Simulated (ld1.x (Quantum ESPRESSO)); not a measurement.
# Re: an input that ld1.x accepts and what odd changes do to it

Aim: generate and test a potential, then make single odd or senseless changes to its input and see how the program answers each.

The numbers are computed with ld1.x (Quantum ESPRESSO) 7.5 (PBE, scalar-relativistic, spin-unpolarised reference atom).

11 further runs of the same task are left out: 5 that didn't finish, 6 set aside as unsound or not needed.

### 1 Starting point

Typed settings, in words:

| Property | Result |
| --- | --- |
| element | rhenium (Re, Z = 75) |
| type | norm-conserving RRKJ (Kleinman–Bylander form) |
| frozen core | [Xe] 4f14 |
| valence charge | 7 |
| reference configuration | 5d4 6s0 6p0 (charge +3) |
| partial waves | 6p (bound, empty): rc 2.35 bohr; 5d (bound): rc 2.50 bohr; 6s (bound, empty): rc 1.80 bohr |
| local potential | the s channel |
| core correction | a·sin(br)/r model core, default radius (core density twice the valence density) |

The outer shells as boxes (Hund's rule for the drawing; the calculation is spin-unpolarised):

```
[Xe] core
4f [↑↓][↑↓][↑↓][↑↓][↑↓][↑↓][↑↓]
5d [↑ ][↑ ][↑ ][↑ ][  ]
6s [  ]
6p [  ][  ][  ]
```

### 2 The unchanged input

Re.in

```
 &input
   title='Re', zed=75., rel=1, dft='PBE', iswitch=3,
   config='[Xe] 4f14 5d4 6s0 6p0',
   nld=3, rlderiv=2.70, eminld=-4.0, emaxld=5.0, deld=0.02
 /
 &inputp
   pseudotype=2, tm=.false., lloc=0,
   nlcc=.true.,
   file_pseudopw='Re.UPF', file_wfcaegen='ae.wfc', file_wfcncgen='nc.wfc', file_beta='beta', file_chi='chi'
 /
3
6P  2  1   0.00   0.00  2.35  2.35  0.0
5D  3  2   4.00   0.00  2.50  2.50  0.0
6S  1  0   0.00   0.00  1.80  1.80  0.0
 &test
   configts(1)='5d4 6s0 6p0'
 /
```

Launch:

```bash
$ ld1.x < Re.in > Re.out
```

The output, Re.out (without the banner and most projector matrices):

```text
     Program LD1 v.7.5
     --------------------------- All-electron run ----------------------------

     Re
     scalar relativistic calculation

     atomic number is 75.00
     dft =PBE   lsd =0 sic =0 latt =0  beta=0.20 tr2=1.0E-14
     Exchange-correlation= PBE
                           (   1   4   3   4   0   0   0)
     mesh =1275 r(mesh) = 100.23444 a.u. xmin = -7.00 dx = 0.01250
     1 Ry =  13.60569312 eV, c = 137.03599908

     n l     nl                  e(Ry)          e(Ha)          e(eV)
     1 0     1S 1( 2.00)     -5269.6940     -2634.8470    -71697.8391
     2 0     2S 1( 2.00)      -915.4791      -457.7395    -12455.7276
     2 1     2P 1( 6.00)      -799.1096      -399.5548    -10872.4394
     3 0     3S 1( 2.00)      -213.6450      -106.8225     -2906.7877
     3 1     3P 1( 6.00)      -179.3375       -89.6688     -2440.0110
     4 0     4S 1( 2.00)       -46.3300       -23.1650      -630.3517
     4 1     4P 1( 6.00)       -35.0793       -17.5397      -477.2783
     3 2     3D 1(10.00)      -140.4778       -70.2389     -1911.2973
     5 0     5S 1( 2.00)        -8.4545        -4.2272      -115.0287
     5 1     5P 1( 6.00)        -5.6255        -2.8128       -76.5389
     4 2     4D 1(10.00)       -20.9711       -10.4855      -285.3260
     4 3     4F 1(14.00)        -5.3117        -2.6558       -72.2690
     5 2     5D 1( 4.00)        -2.4298        -1.2149       -33.0597
     6 0     6S 1( 0.00)        -2.1615        -1.0807       -29.4086
     6 1     6P 1( 0.00)        -1.5781        -0.7890       -21.4708

     final scf error:  2.3E-15 reached in  23 iterations

     Etot =  -33380.590613 Ry,  -16690.295306 Ha, -454166.072144 eV

     Ekin =   36896.492772 Ry,   18448.246386 Ha,  502002.357968 eV
     Encl =  -82481.194119 Ry,  -41240.597060 Ha,-1122213.815603 eV
     Eh   =   12863.189175 Ry,    6431.594588 Ha,  175012.604498 eV
     Exc  =    -659.078441 Ry,    -329.539220 Ha,   -8967.219007 eV

     normalization and overlap integrals

     s(1S/1S) =  1.000000  <r> =   0.0180  <r2> =    0.0004  r(max) =   0.0112
     s(2S/2S) =  1.000000  <r> =   0.0762  <r2> =    0.0069  r(max) =   0.0644
     s(2P/2P) =  1.000000  <r> =   0.0683  <r2> =    0.0057  r(max) =   0.0527
     s(3S/3S) =  1.000000  <r> =   0.1974  <r2> =    0.0446  r(max) =   0.1818
     s(3P/3P) =  1.000000  <r> =   0.1979  <r2> =    0.0454  r(max) =   0.1795
     s(4S/4S) =  1.000000  <r> =   0.4405  <r2> =    0.2190  r(max) =   0.4148
     s(4P/4P) =  1.000000  <r> =   0.4686  <r2> =    0.2497  r(max) =   0.4306
     s(3D/3D) =  1.000000  <r> =   0.1792  <r2> =    0.0376  r(max) =   0.1470
     s(5S/5S) =  1.000000  <r> =   1.0328  <r2> =    1.1969  r(max) =   0.9347
     s(5P/5P) =  1.000000  <r> =   1.1963  <r2> =    1.6171  r(max) =   1.0592
     s(4D/4D) =  1.000000  <r> =   0.4999  <r2> =    0.2894  r(max) =   0.4415
     s(4F/4F) =  1.000000  <r> =   0.5796  <r2> =    0.4172  r(max) =   0.4148
     s(5D/5D) =  1.000000  <r> =   1.6781  <r2> =    3.2590  r(max) =   1.3771
     s(6S/6S) =  1.000000  <r> =   2.5314  <r2> =    7.1460  r(max) =   2.2991
     s(6P/6P) =  1.000000  <r> =   3.0653  <r2> =   10.4783  r(max) =   2.8081

     ------------------------ End of All-electron run ------------------------

     --------------------- Generating NC pseudopotential ---------------------

      Generating local pot.: lloc=0, matching radius rcloc =   1.8000

      Computing core charge for nlcc:

       r > 1.47 : true rho core
       r < 1.47 : rho core = a sin(br)/r    a=   7.84  b=   1.80

      Integrated core pseudo-charge :   8.52

      Wfc   6P  rcut= 2.357  Estimated cut-off energy=       30.45 Ry
      This function has    0 nodes for 0 < r <    2.357

      Wfc   5D  rcut= 2.478  Estimated cut-off energy=       38.77 Ry
      This function has    0 nodes for 0 < r <    2.478

     ------------------- End of pseudopotential generation -------------------

     [... the all-electron block is printed once more ...]


     Computing logarithmic derivative in   2.68796
     Computing logarithmic derivative in   2.68796
     Computing the partial wave expansion
       no projector for channel:   0
     R is outside the sphere for l=    1 j= 0.00
     R is outside the sphere for l=    2 j= 0.00

     ---------------------- Testing the pseudopotential ----------------------

     Re
     scalar relativistic calculation

     atomic number is 75.00   valence charge is  7.00
     dft =PBE   lsd =0 sic =0 latt =0  beta=0.20 tr2=1.0E-14
     mesh =1275 r(mesh) = 100.23444 xmin = -7.00 dx = 0.01250

     n l     nl             e AE (Ry)        e PS (Ry)    De AE-PS (Ry)
     3 2     5D   1( 4.00)       -2.42984       -2.42984        0.00000
     1 0     6S   1( 0.00)       -2.16150       -2.16149       -0.00001
     2 1     6P   1( 0.00)       -1.57807       -1.57807        0.00000

     eps = 1.4E-16  iter =  3

     Etot =  -33380.590613 Ry,  -16690.295306 Ha, -454166.072144 eV
     Etotps =   -28.613184 Ry,     -14.306592 Ha,    -389.302201 eV

     Ekin =      16.137757 Ry,       8.068878 Ha,     219.565365 eV
     Encl =     -13.121063 Ry,      -6.560531 Ha,    -178.521154 eV
     Ehrt =       8.473629 Ry,       4.236815 Ha,     115.289598 eV
     Ecxc =     -15.465210 Ry,      -7.732605 Ha,    -210.414903 eV
     (Ecc =     -10.756467 Ry,      -5.378233 Ha,    -146.349185 eV)
     Epseu=     -24.638297 Ry,     -12.319148 Ha,    -335.221106 eV

     ---------------------- End of pseudopotential test ----------------------
```

Run time: 3.1 s. Hardware: 1 thread, shared host. (Generation and the later configuration tests together.)

Partial waves on a coarse radial grid (AE all-electron, PS pseudo):

| r (bohr) | 5d AE | 5d PS | 6s AE | 6s PS |
| --- | --- | --- | --- | --- |
| 0.125 | 0.2523 | 0.0027 | -0.1507 | 0.1060 |
| 0.250 | -0.1637 | 0.0209 | 0.0959 | 0.1937 |
| 0.375 | -0.3910 | 0.0665 | 0.2357 | 0.2493 |
| 0.500 | -0.2561 | 0.1448 | 0.0115 | 0.2682 |
| 0.625 | 0.0227 | 0.2538 | -0.2445 | 0.2573 |
| 0.750 | 0.3018 | 0.3842 | -0.3777 | 0.2319 |
| 0.875 | 0.5266 | 0.5219 | -0.3774 | 0.2072 |
| 1.000 | 0.6856 | 0.6511 | -0.2815 | 0.1939 |
| 1.125 | 0.7850 | 0.7577 | -0.1324 | 0.1986 |
| 1.250 | 0.8361 | 0.8318 | 0.0360 | 0.2269 |
| 1.375 | 0.8507 | 0.8691 | 0.2014 | 0.2845 |
| 1.500 | 0.8389 | 0.8714 | 0.3503 | 0.3725 |
| 1.625 | 0.8089 | 0.8447 | 0.4760 | 0.4781 |
| 1.750 | 0.7670 | 0.7978 | 0.5761 | 0.5761 |
| 1.875 | 0.7179 | 0.7395 | 0.6508 | 0.6508 |
| 2.000 | 0.6650 | 0.6773 | 0.7022 | 0.7022 |
| 2.125 | 0.6107 | 0.6161 | 0.7329 | 0.7329 |
| 2.250 | 0.5570 | 0.5585 | 0.7459 | 0.7459 |
| 2.375 | 0.5049 | 0.5051 | 0.7443 | 0.7443 |
| 2.500 | 0.4554 | 0.4554 | 0.7309 | 0.7309 |
| 2.625 | 0.4089 | 0.4089 | 0.7083 | 0.7083 |
| 2.750 | 0.3657 | 0.3657 | 0.6789 | 0.6789 |
| 2.875 | 0.3258 | 0.3258 | 0.6445 | 0.6445 |
| 3.000 | 0.2894 | 0.2894 | 0.6068 | 0.6068 |
| 3.125 | 0.2563 | 0.2563 | 0.5672 | 0.5672 |
| 3.250 | 0.2264 | 0.2264 | 0.5267 | 0.5267 |

### 3 Testing the new file in other configurations

Re.test.in

```
 &input
   title='Re', zed=75., rel=1, dft='PBE', iswitch=2,
   config='[Xe] 4f14 5d4 6s0 6p0'
 /
 &test
   file_pseudo='Re.UPF', nconf=8,
   configts(1)='5d4 6s0 6p0',
   configts(2)='5d5 6s2 6p0',
   configts(3)='5d5 6s1 6p0',
   configts(4)='5d5 6s0 6p0',
   configts(5)='5d4 6s2 6p0',
   configts(6)='5d5 6s0 6p2',
   configts(7)='5d6 6s1 6p0',
   configts(8)='5d6 6s0 6p0'
 /
```

Launch:

```bash
$ ld1.x < Re.test.in > Re.test.out
```

Re.test.out, the pseudopotential blocks:

```text
     ---------------------- Testing the pseudopotential ----------------------

     Re
     scalar relativistic calculation

     atomic number is 75.00   valence charge is  7.00
     dft =PBE   lsd =0 sic =0 latt =0  beta=0.20 tr2=1.0E-14
     mesh =1275 r(mesh) = 100.23444 xmin = -7.00 dx = 0.01250

     n l     nl             e AE (Ry)        e PS (Ry)    De AE-PS (Ry)
     3 2     5D   1( 4.00)       -2.42984       -2.42984        0.00000
     1 0     6S   1( 0.00)       -2.16150       -2.16149       -0.00001
     2 1     6P   1( 0.00)       -1.57807       -1.57807        0.00000

     eps = 3.6E-15  iter = 10

     Etot =  -33380.590613 Ry,  -16690.295306 Ha, -454166.072145 eV
     Etotps =   -28.613184 Ry,     -14.306592 Ha,    -389.302205 eV

     Ekin =      16.137756 Ry,       8.068878 Ha,     219.565362 eV
     Encl =     -13.121063 Ry,      -6.560531 Ha,    -178.521154 eV
     Ehrt =       8.473629 Ry,       4.236815 Ha,     115.289599 eV
     Ecxc =     -15.465210 Ry,      -7.732605 Ha,    -210.414903 eV
     (Ecc =     -10.756467 Ry,      -5.378233 Ha,    -146.349185 eV)
     Epseu=     -24.638297 Ry,     -12.319149 Ha,    -335.221109 eV

     ---------------------- End of pseudopotential test ----------------------

     ---------------------- Testing the pseudopotential ----------------------

     Re
     scalar relativistic calculation

     atomic number is 75.00   valence charge is  7.00
     dft =PBE   lsd =0 sic =0 latt =0  beta=0.20 tr2=1.0E-14
     mesh =1275 r(mesh) = 100.23444 xmin = -7.00 dx = 0.01250

     n l     nl             e AE (Ry)        e PS (Ry)    De AE-PS (Ry)
     3 2     5D   1( 5.00)       -0.39444       -0.39015       -0.00428
     1 0     6S   1( 2.00)       -0.43681       -0.44170        0.00489
     2 1     6P   1( 0.00)       -0.09693       -0.09992        0.00299

     eps = 7.1E-15  iter = 15

     Etot =  -33384.463864 Ry,  -16692.231932 Ha, -454218.770407 eV
     Etotps =   -32.485788 Ry,     -16.242894 Ha,    -441.991662 eV
     dEtot_ae =      -3.873251 Ry
     dEtot_ps =      -3.872604 Ry,   Delta E=      -0.000647 Ry

     Ekin =      17.683393 Ry,       8.841697 Ha,     240.594821 eV
     Encl =     -27.529655 Ry,     -13.764827 Ha,    -374.560037 eV
     Ehrt =      19.652857 Ry,       9.826429 Ha,     267.390742 eV
     Ecxc =     -17.148239 Ry,      -8.574119 Ha,    -233.313673 eV
     (Ecc =     -10.756467 Ry,      -5.378233 Ha,    -146.349185 eV)
     Epseu=     -25.144145 Ry,     -12.572072 Ha,    -342.103516 eV

     ---------------------- End of pseudopotential test ----------------------

     ---------------------- Testing the pseudopotential ----------------------

     Re
     scalar relativistic calculation

     atomic number is 75.00   valence charge is  7.00
     dft =PBE   lsd =0 sic =0 latt =0  beta=0.20 tr2=1.0E-14
     mesh =1275 r(mesh) = 100.23444 xmin = -7.00 dx = 0.01250

     n l     nl             e AE (Ry)        e PS (Ry)    De AE-PS (Ry)
     3 2     5D   1( 5.00)       -0.95120       -0.94314       -0.00806  !
     1 0     6S   1( 1.00)       -0.93218       -0.93552        0.00334
     2 1     6P   1( 0.00)       -0.51217       -0.51587        0.00370

     eps = 9.9E-15  iter = 11

     Etot =  -33383.784153 Ry,  -16691.892077 Ha, -454209.522475 eV
     Etotps =   -31.801488 Ry,     -15.900744 Ha,    -432.681288 eV
     dEtot_ae =      -3.193540 Ry
     dEtot_ps =      -3.188304 Ry,   Delta E=      -0.005237 Ry

     Ekin =      18.111030 Ry,       9.055515 Ha,     246.413119 eV
     Encl =     -22.773584 Ry,     -11.386792 Ha,    -309.850400 eV
     Ehrt =      16.011684 Ry,       8.005842 Ha,     217.850053 eV
     Ecxc =     -16.781188 Ry,      -8.390594 Ha,    -228.319698 eV
     (Ecc =     -10.756467 Ry,      -5.378233 Ha,    -146.349185 eV)
     Epseu=     -26.369429 Ry,     -13.184715 Ha,    -358.774362 eV

     ---------------------- End of pseudopotential test ----------------------

     ---------------------- Testing the pseudopotential ----------------------

     Re
     scalar relativistic calculation

     atomic number is 75.00   valence charge is  7.00
     dft =PBE   lsd =0 sic =0 latt =0  beta=0.20 tr2=1.0E-14
     mesh =1275 r(mesh) = 100.23444 xmin = -7.00 dx = 0.01250

     n l     nl             e AE (Ry)        e PS (Ry)    De AE-PS (Ry)
     3 2     5D   1( 5.00)       -1.57405       -1.56090       -0.01314  !
     1 0     6S   1( 0.00)       -1.47497       -1.47437       -0.00060
     2 1     6P   1( 0.00)       -0.98431       -0.98646        0.00215

     eps = 1.5E-16  iter =  9

     Etot =  -33382.584513 Ry,  -16691.292256 Ha, -454193.200530 eV
     Etotps =   -30.599958 Ry,     -15.299979 Ha,    -416.333645 eV
     dEtot_ae =      -1.993900 Ry
     dEtot_ps =      -1.986774 Ry,   Delta E=      -0.007125 Ry

     Ekin =      18.467434 Ry,       9.233717 Ha,     251.262235 eV
     Encl =     -17.441133 Ry,      -8.720567 Ha,    -237.298710 eV
     Ehrt =      12.521416 Ry,       6.260708 Ha,     170.362549 eV
     Ecxc =     -16.381342 Ry,      -8.190671 Ha,    -222.879515 eV
     (Ecc =     -10.756467 Ry,      -5.378233 Ha,    -146.349185 eV)
     Epseu=     -27.766333 Ry,     -13.883166 Ha,    -377.780203 eV

     ---------------------- End of pseudopotential test ----------------------

     ---------------------- Testing the pseudopotential ----------------------

     Re
     scalar relativistic calculation

     atomic number is 75.00   valence charge is  7.00
     dft =PBE   lsd =0 sic =0 latt =0  beta=0.20 tr2=1.0E-14
     mesh =1275 r(mesh) = 100.23444 xmin = -7.00 dx = 0.01250

     n l     nl             e AE (Ry)        e PS (Ry)    De AE-PS (Ry)
     3 2     5D   1( 4.00)       -1.09167       -1.09303        0.00137
     1 0     6S   1( 2.00)       -1.00532       -1.00735        0.00203
     2 1     6P   1( 0.00)       -0.55608       -0.55780        0.00172

     eps = 8.2E-15  iter = 15

     Etot =  -33383.731837 Ry,  -16691.865918 Ha, -454208.810672 eV
     Etotps =   -31.755415 Ry,     -15.877708 Ha,    -432.054433 eV
     dEtot_ae =      -3.141224 Ry
     dEtot_ps =      -3.142231 Ry,   Delta E=       0.001007 Ry

     Ekin =      15.911052 Ry,       7.955526 Ha,     216.480895 eV
     Encl =     -23.985425 Ry,     -11.992712 Ha,    -326.338325 eV
     Ehrt =      15.227282 Ry,       7.613641 Ha,     207.177732 eV
     Ecxc =     -16.423485 Ry,      -8.211743 Ha,    -223.452898 eV
     (Ecc =     -10.756467 Ry,      -5.378233 Ha,    -146.349185 eV)
     Epseu=     -22.484840 Ry,     -11.242420 Ha,    -305.921836 eV

     ---------------------- End of pseudopotential test ----------------------

     ---------------------- Testing the pseudopotential ----------------------

     Re
     scalar relativistic calculation

     atomic number is 75.00   valence charge is  7.00
     dft =PBE   lsd =0 sic =0 latt =0  beta=0.20 tr2=1.0E-14
     mesh =1275 r(mesh) = 100.23444 xmin = -7.00 dx = 0.01250

     n l     nl             e AE (Ry)        e PS (Ry)    De AE-PS (Ry)
     3 2     5D   1( 5.00)       -0.60560       -0.59705       -0.00856  !
     1 0     6S   1( 0.00)       -0.58784       -0.58903        0.00119
     2 1     6P   1( 2.00)       -0.20409       -0.20571        0.00162

     eps = 6.7E-15  iter = 18

     Etot =  -33383.738093 Ry,  -16691.869046 Ha, -454208.895785 eV
     Etotps =   -31.758462 Ry,     -15.879231 Ha,    -432.095890 eV
     dEtot_ae =      -3.147480 Ry
     dEtot_ps =      -3.145278 Ry,   Delta E=      -0.002202 Ry

     Ekin =      18.376693 Ry,       9.188347 Ha,     250.027647 eV
     Encl =     -24.988367 Ry,     -12.494183 Ha,    -339.984052 eV
     Ehrt =      18.276059 Ry,       9.138030 Ha,     248.658453 eV
     Ecxc =     -16.924278 Ry,      -8.462139 Ha,    -230.266535 eV
     (Ecc =     -10.756467 Ry,      -5.378233 Ha,    -146.349185 eV)
     Epseu=     -26.498569 Ry,     -13.249285 Ha,    -360.531404 eV

     ---------------------- End of pseudopotential test ----------------------

     ---------------------- Testing the pseudopotential ----------------------

     Re
     scalar relativistic calculation

     atomic number is 75.00   valence charge is  7.00
     dft =PBE   lsd =0 sic =0 latt =0  beta=0.20 tr2=1.0E-14
     mesh =1275 r(mesh) = 100.23444 xmin = -7.00 dx = 0.01250

     n l     nl             e AE (Ry)        e PS (Ry)    De AE-PS (Ry)
     3 2     5D   1( 6.00)       -0.29430       -0.28612       -0.00818  !
     1 0     6S   1( 1.00)       -0.38937       -0.39775        0.00839  !
     2 1     6P   1( 0.00)       -0.07827       -0.08326        0.00499

     eps = 1.5E-15  iter = 12

     Etot =  -33384.394530 Ry,  -16692.197265 Ha, -454217.827071 eV
     Etotps =   -32.403003 Ry,     -16.201502 Ha,    -440.865322 eV
     dEtot_ae =      -3.803917 Ry
     dEtot_ps =      -3.789819 Ry,   Delta E=      -0.014098 Ry

     Ekin =      19.345002 Ry,       9.672501 Ha,     263.202166 eV
     Encl =     -26.723874 Ry,     -13.361937 Ha,    -363.596828 eV
     Ehrt =      20.290934 Ry,      10.145467 Ha,     276.072220 eV
     Ecxc =     -17.410557 Ry,      -8.705279 Ha,    -236.882702 eV
     (Ecc =     -10.756467 Ry,      -5.378233 Ha,    -146.349185 eV)
     Epseu=     -27.904508 Ry,     -13.952254 Ha,    -379.660178 eV

     ---------------------- End of pseudopotential test ----------------------

     ---------------------- Testing the pseudopotential ----------------------

     Re
     scalar relativistic calculation

     atomic number is 75.00   valence charge is  7.00
     dft =PBE   lsd =0 sic =0 latt =0  beta=0.20 tr2=1.0E-14
     mesh =1275 r(mesh) = 100.23444 xmin = -7.00 dx = 0.01250

     n l     nl             e AE (Ry)        e PS (Ry)    De AE-PS (Ry)
     3 2     5D   1( 6.00)       -0.82340       -0.80861       -0.01479  !
     1 0     6S   1( 0.00)       -0.86352       -0.86982        0.00630  !
     2 1     6P   1( 0.00)       -0.47052       -0.47688        0.00635  !

     eps = 5.1E-15  iter =  9

     Etot =  -33383.773216 Ry,  -16691.886608 Ha, -454209.373661 eV
     Etotps =   -31.773774 Ry,     -15.886887 Ha,    -432.304220 eV
     dEtot_ae =      -3.182603 Ry
     dEtot_ps =      -3.160590 Ry,   Delta E=      -0.022013 Ry

     Ekin =      19.987102 Ry,       9.993551 Ha,     271.938382 eV
     Encl =     -21.924198 Ry,     -10.962099 Ha,    -298.293915 eV
     Ehrt =      16.796873 Ry,       8.398436 Ha,     228.533097 eV
     Ecxc =     -17.115983 Ry,      -8.557991 Ha,    -232.874811 eV
     (Ecc =     -10.756467 Ry,      -5.378233 Ha,    -146.349185 eV)
     Epseu=     -29.517568 Ry,     -14.758784 Ha,    -401.606974 eV

     ---------------------- End of pseudopotential test ----------------------
```

Energies count from the reference configuration 5d4 6s0 6p0; the error is all-electron less pseudo. The frozen-core shift comes from a second all-electron run, not shown, with the core orbitals held at their reference shape; it is that run's ΔE less the relaxed one.

| valence configuration | charge | ΔE all-electron (eV) | error AE − PS (meV) | frozen-core shift (meV) |
| --- | --- | --- | --- | --- |
| 5d5 6s2 6p0 | 0 | -52.698 | -8.8 | +117 |
| 5d5 6s1 6p0 | +1 | -43.450 | -71 | +118 |
| 5d5 6s0 6p0 | +2 | -27.128 | -97 | +98 |
| 5d4 6s2 6p0 | +1 | -42.739 | +14 | +18 |
| 5d5 6s0 6p2 | 0 | -42.824 | -30 | +93 |
| 5d6 6s1 6p0 | 0 | -51.755 | -192 | +240 |
| 5d6 6s0 6p0 | +1 | -43.302 | -300 | +268 |

### 4 Logarithmic derivatives

Taken from the files of the generation run. The phase is arctan(r·u′/u) with u = r·R, unwrapped, with energies in Ry. A pole is an energy at which the radial function vanishes at the test radius. The pseudo phase is shifted by a multiple of π to meet the all-electron one at the reference energy. Levels narrower than the energy grid can be missing from the poles. The last column is the largest difference on the grid between −1 and +1 Ry.

```tsv
channel	radius (bohr)	reference (Ry)	poles AE	poles PS	window around the reference with phases within 0.05 rad (Ry)	largest difference near zero (rad)
s	2.69	-2.16	-0.28	-1.17, 0.63	below -1.4	3.058
p	2.69	-1.58	1.36	1.14	below 5.0	0.018
d	2.69	-2.43	-2.06, 4.14	-2.05	below -0.4	0.682
```

Phases (rad) along the scan:

| E (Ry) | s AE | s PS | p AE | p PS |
| --- | --- | --- | --- | --- |
| -4.00 | 1.217 | 1.207 | 1.310 | 1.294 |
| -3.52 | 1.118 | 1.103 | 1.267 | 1.254 |
| -3.04 | 0.899 | 0.878 | 1.204 | 1.193 |
| -2.56 | 0.238 | 0.217 | 1.097 | 1.089 |
| -2.08 | -0.861 | -0.862 | 0.878 | 0.873 |
| -1.60 | -1.283 | -1.312 | 0.299 | 0.299 |
| -1.12 | -1.443 | -1.622 | -0.688 | -0.698 |
| -0.64 | -1.527 | -4.470 | -1.169 | -1.184 |
| -0.16 | -1.584 | -4.625 | -1.359 | -1.375 |
| 0.32 | -1.628 | -4.685 | -1.457 | -1.474 |
| 0.80 | -1.669 | -4.726 | -1.519 | -1.537 |
| 1.28 | -1.712 | -4.758 | -1.564 | -1.583 |
| 1.76 | -1.763 | -4.788 | -1.601 | -1.621 |
| 2.24 | -1.834 | -4.817 | -1.635 | -1.656 |
| 2.72 | -1.952 | -4.849 | -1.669 | -1.692 |
| 3.20 | -2.202 | -4.887 | -1.707 | -1.731 |
| 3.68 | -2.896 | -4.938 | -1.755 | -1.780 |
| 4.16 | -3.883 | -5.014 | -1.825 | -1.845 |
| 4.64 | -4.284 | -5.148 | -1.944 | -1.945 |

(Continued in part 2 of 2.)
